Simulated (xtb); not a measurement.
# C2H4CuN3 (Cu(tzH)H): GFN2-xTB

What is the vertical singlet–triplet gap of C2H4CuN3 (Cu(tzH)H) at GFN2-xTB? 

Program for the calculation: xtb 6.7.1.

13 further runs of the same task are left out: 13 set aside as unsound or not needed.

**1. The system as given**

C2H4CuN3: 10 atoms, total charge 0, spin state singlet. SMILES: `[H][Cu]<-[n]1cc[nH]n1`. The shape comes from GFN2-xTB, which is rough for such elements, and wasn't checked as a minimum. This is one conformer, not always the lowest.

Bond lengths: Cu1–N2 1.870 Å, N2–C3 1.360 Å, C3–C4 1.369 Å, C4–N5 1.352 Å, N2–N6 1.295 Å, N5–N6 1.324 Å, C3–H7 1.070 Å, C4–H8 1.069 Å, N5–H9 1.008 Å, Cu1–H10 1.460 Å. Some angles: Cu1–N2–C3 126.2°, Cu1–N2–N6 124.2°, C3–N2–N6 109.6°, N2–C3–C4 107.3°, C3–C4–N5 104.5°, C4–N5–N6 110.9°, N2–N6–N5 107.6°, N2–Cu1–H10 177.5°, N2–C3–H7 122.5°, C4–C3–H7 130.2°.

**2. Energy and gradient at GFN2-xTB**

Contents of coord:

```
$coord angs
     0.1102800    -0.0386100    -2.5356900  Cu
     0.1542300    -0.0798100    -0.6665100  N
    -0.7934500     0.4222700     0.1700100  C
    -0.3716800     0.1882300     1.4516200  C
     0.8135700    -0.4455400     1.3083200  N
     1.1158800    -0.5991900     0.0284100  N
    -1.6812800     0.8998600    -0.1886000  H
    -0.8055200     0.4145700     2.4017600  H
     1.4389800    -0.7849400     2.0221400  H
     0.0190000     0.0231500    -3.9914600  H
$end
```

On the command line:

```bash
$ xtb coord --grad > out.txt 2> xtb.err
```

The log of the run:

```text
* xtb version 6.7.1
[...]
          :  # basis functions                  34          :
[...]
          :  # electrons                        38          :
[...]
          :  Hamiltonian                  GFN2-xTB          :
[...]
          :  net charge                          0          :
          :  unpaired electrons                  0          :
[...]
   *** convergence criteria satisfied after 14 iterations ***
[...]
         ::                     SUMMARY                     ::
         :::::::::::::::::::::::::::::::::::::::::::::::::::::
         :: total energy             -18.988362407032 Eh    ::
         :: gradient norm              0.000209587426 Eh/a0 ::
         :: HOMO-LUMO gap              0.571068056016 eV    ::
         ::.................................................::
         :: SCC energy               -19.169503690183 Eh    ::
         :: -> isotropic ES            0.011333451119 Eh    ::
         :: -> anisotropic ES          0.008058982238 Eh    ::
         :: -> anisotropic XC         -0.008623138893 Eh    ::
         :: -> dispersion             -0.006700127801 Eh    ::
         :: repulsion energy           0.181141283151 Eh    ::
         :: add. restraining           0.000000000000 Eh    ::
         :: total charge               0.000000000032 e     ::
         :::::::::::::::::::::::::::::::::::::::::::::::::::::
[...]
        19        2.0000           -0.3008523              -8.1866 (HOMO)
        20        0.0000           -0.2798659              -7.6155 (LUMO)
[...]
     #   Z          covCN         q      C6AA      α(0)
     1  29 Cu       1.724    -0.080   150.758    27.958
     2   7 N        2.876     0.020    20.904     6.791
     3   6 C        3.045     0.013    27.683     8.629
     4   6 C        2.967     0.001    28.003     8.680
     5   7 N        2.976     0.022    20.852     6.782
     6   7 N        2.142    -0.104    23.818     7.241
     7   1 H        0.927     0.067     2.119     2.277
     8   1 H        0.927     0.060     2.203     2.321
     9   1 H        0.860     0.181     1.208     1.722
    10   1 H        0.909    -0.180     9.405     4.797
[...]
     #   Z sym  total        # sym  WBO       # sym  WBO       # sym  WBO
 ---------------------------------------------------------------------------
     1  29 Cu   1.885 --    10 H    0.939     2 N    0.708     6 N    0.126
     2   7 N    3.569 --     6 N    1.398     3 C    1.301     1 Cu   0.708
     3   6 C    3.976 --     4 C    1.543     2 N    1.301     7 H    0.966
     4   6 C    3.960 --     3 C    1.543     5 N    1.273     8 H    0.968
                             6 N    0.141
     5   7 N    3.660 --     4 C    1.273     6 N    1.249     9 H    0.937
     6   7 N    3.004 --     2 N    1.398     5 N    1.249     4 C    0.141
                             1 Cu   0.126
     7   1 H    0.996 --     3 C    0.966
     8   1 H    0.996 --     4 C    0.968
     9   1 H    0.967 --     5 N    0.937
    10   1 H    0.967 --     1 Cu   0.939
 ---------------------------------------------------------------------------
[...]
molecular dipole:
                 x           y           z       tot (Debye)
 q only:       -0.034      -0.003       2.708
   full:       -0.135       0.044       3.673       9.343
molecular quadrupole (traceless):
[...]
          | TOTAL ENERGY              -18.988362407032 Eh   |
          | GRADIENT NORM               0.000209587426 Eh/α |
          | HOMO-LUMO GAP               0.571068056016 eV   |
           -------------------------------------------------
[...]
```

Standard error:

```text
normal termination of xtb
```

It took 0.029 s on 1 thread of Intel Xeon 6975P-C (Granite Rapids), shared host.

**3. The triplet at the same level**

Contents of mol.xyz:

```xyz
10
Cu(tzH)H
Cu     0.11028    -0.03861    -2.53569
N      0.15423    -0.07981    -0.66651
C     -0.79345     0.42227     0.17001
C     -0.37168     0.18823     1.45162
N      0.81357    -0.44554     1.30832
N      1.11588    -0.59919     0.02841
H     -1.68128     0.89986    -0.18860
H     -0.80552     0.41457     2.40176
H      1.43898    -0.78494     2.02214
H      0.01900     0.02315    -3.99146
```

On the command line:

```bash
$ xtb mol.xyz --gfn 2 --grad -c 0 -u 2 --parallel 1 > mol.out 2> xtb.err
```

The log of the run, cut to the lines that bear on the results:

```text
* xtb version 6.7.1
[...]
          :  # basis functions                  34          :
[...]
          :  # electrons                        38          :
[...]
          :  Hamiltonian                  GFN2-xTB          :
[...]
          :  net charge                          0          :
          :  unpaired electrons                  2          :
[...]
   *** convergence criteria satisfied after 20 iterations ***
[...]
         ::                     SUMMARY                     ::
         :::::::::::::::::::::::::::::::::::::::::::::::::::::
         :: total energy             -18.886842082297 Eh    ::
         :: gradient norm              0.135558252534 Eh/a0 ::
         :: HOMO-LUMO gap              1.030316749395 eV    ::
         ::.................................................::
         :: SCC energy               -19.067983365448 Eh    ::
         :: -> isotropic ES            0.013907896934 Eh    ::
         :: -> anisotropic ES          0.005638111166 Eh    ::
         :: -> anisotropic XC         -0.056171754263 Eh    ::
         :: -> dispersion             -0.006786408200 Eh    ::
         :: repulsion energy           0.181141283151 Eh    ::
         :: add. restraining           0.000000000000 Eh    ::
         :: total charge              -0.000000000000 e     ::
         :::::::::::::::::::::::::::::::::::::::::::::::::::::
[...]
        20        1.0000           -0.2323272              -6.3219 (HOMO)
        21                         -0.1944637              -5.2916 (LUMO)
[...]
molecular dipole:
                 x           y           z       tot (Debye)
 q only:       -0.148       0.073       0.880
   full:       -0.231       0.114       1.402       3.622
molecular quadrupole (traceless):
[...]
          | TOTAL ENERGY              -18.886842082297 Eh   |
          | GRADIENT NORM               0.135558252534 Eh/α |
          | HOMO-LUMO GAP               1.030316749395 eV   |
           -------------------------------------------------
[...]
```

Standard error:

```text
normal termination of xtb
```

Wall time 0.029 s (1 thread of Intel Xeon 6975P-C (Granite Rapids), shared host).

**4. Results**

At GFN2-xTB:

| quantity | value |
| --- | --- |
| singlet: total energy | -18.98836 Eh |
| singlet: dipole moment | 9.34 D |
| singlet: HOMO energy | -8.19 eV |
| singlet: LUMO energy | -7.62 eV |
| singlet: HOMO–LUMO gap | 0.57 eV |
| singlet: dispersion energy | -17.59 kJ/mol |
| singlet: largest force on an atom | 0.006 eV/Å |
| singlet: mean polarisability (D4 model) | 77.2 bohr³ |
| triplet: total energy | -18.88684 Eh |
| triplet: dipole moment | 3.62 D |
| triplet: HOMO energy (partly filled) | -6.32 eV |
| triplet: LUMO energy | -5.29 eV |
| triplet: dispersion energy | -17.82 kJ/mol |
| triplet: largest force on an atom | 4.052 eV/Å |
| triplet: mean polarisability (D4 model) | 76.8 bohr³ |
| vertical energy of the triplet above the singlet | 2.763 eV |

In words: The method runs without spin polarisation, so open shells lack the exchange term that lowers high spin: such gaps come out too high and can have the wrong sign. At this shape the triplet lies 2.76 eV (64 kcal/mol) above the singlet. Mulliken charges (singlet) run from -0.18 on H10 to +0.18 on H9. Mulliken charges (triplet) run from -0.18 on N6 to +0.15 on H9.
